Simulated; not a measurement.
Born–Oppenheimer molecular dynamics of a periodic cell of 16 atoms, K2RbCO3F (host K2RbCO3F, host structure C2). It goes on from the last frame of an earlier run, with new velocities.

These are results of an electronic-structure code, DFT PBE, scalar-relativistic, plane waves, PAW, not measurements. Settings: accuracy low, cutoff 420 eV, k mesh 2x2x2, fermi-dirac smearing 0.05 eV, no spin polarisation.

| Property | Result |
| --- | --- |
| ensemble | NVT, Langevin thermostat |
| time step | 6 fs |
| steps asked | 160 |
| set temperature | 800 K |
| friction | 0.02 /fs |
| seed | 243141 |

First frame:

```xyz
16
Lattice="6.0404 -3.8250 0.0000 6.0404 3.8250 0.0000 -3.6684 0.0000 6.2056" Properties=species:S:1:pos:R:3
K 6.063 1.377 0.023
K 9.272 -0.129 0.488
K 3.987 -1.153 3.249
K -0.356 -0.320 5.784
Rb 7.546 0.032 3.382
Rb 0.871 0.278 2.582
C 5.882 -1.895 0.002
C 4.164 1.885 3.233
O 5.954 -1.242 1.174
O 1.885 -1.212 5.135
O 6.138 -3.158 -0.059
O 4.723 1.258 4.204
O 4.310 3.173 3.097
O 3.459 1.274 2.289
F 8.268 1.985 1.466
F 0.128 2.009 4.985
```

(1) What does the run give?

(2) What happens to the structure?

(3) How do temperature and energy run in time?

Results:

(1) The run was cut off at its time limit.

```json
{
 "steps done": "59",
 "time covered": "354 fs",
 "mean temperature over the second half": "1813729324 K",
 "spread of the potential energy over the second half": "75964.6 meV per atom",
 "mean potential energy of the second half above the start": "38966.2 meV per atom"
}
```

The temperature shot up to 1.4e+10 K, far beyond the bath's, so the integration failed: the time step of 6 fs is too long for the fastest motions that this run met, and the later frames carry no physical meaning.

(2) Mean squared displacements from the first frame to the last, about the centre of mass: K 120143.32 Å², Rb 17103.62 Å², C 661064.76 Å², O 2080171.71 Å², F 4733021.59 Å². This is one draw of velocities; another would differ in detail.

(3) 
```tsv
time (fs)	T (K)	potential energy less start (eV)
0.0	750	0.000
30.0	581	0.672
60.0	630	0.835
90.0	489	0.684
120.0	736	1.128
150.0	5119	6.882
180.0	27373604	91.989
210.0	239155408	255.363
240.0	119466098	1169.502
270.0	106278543	672.083
300.0	55731910	130.868
330.0	14474697065	231.724
```

The run took 48 min on 1 thread of Arm Neoverse V1, with other jobs on the host, peak memory 0.63 GiB.
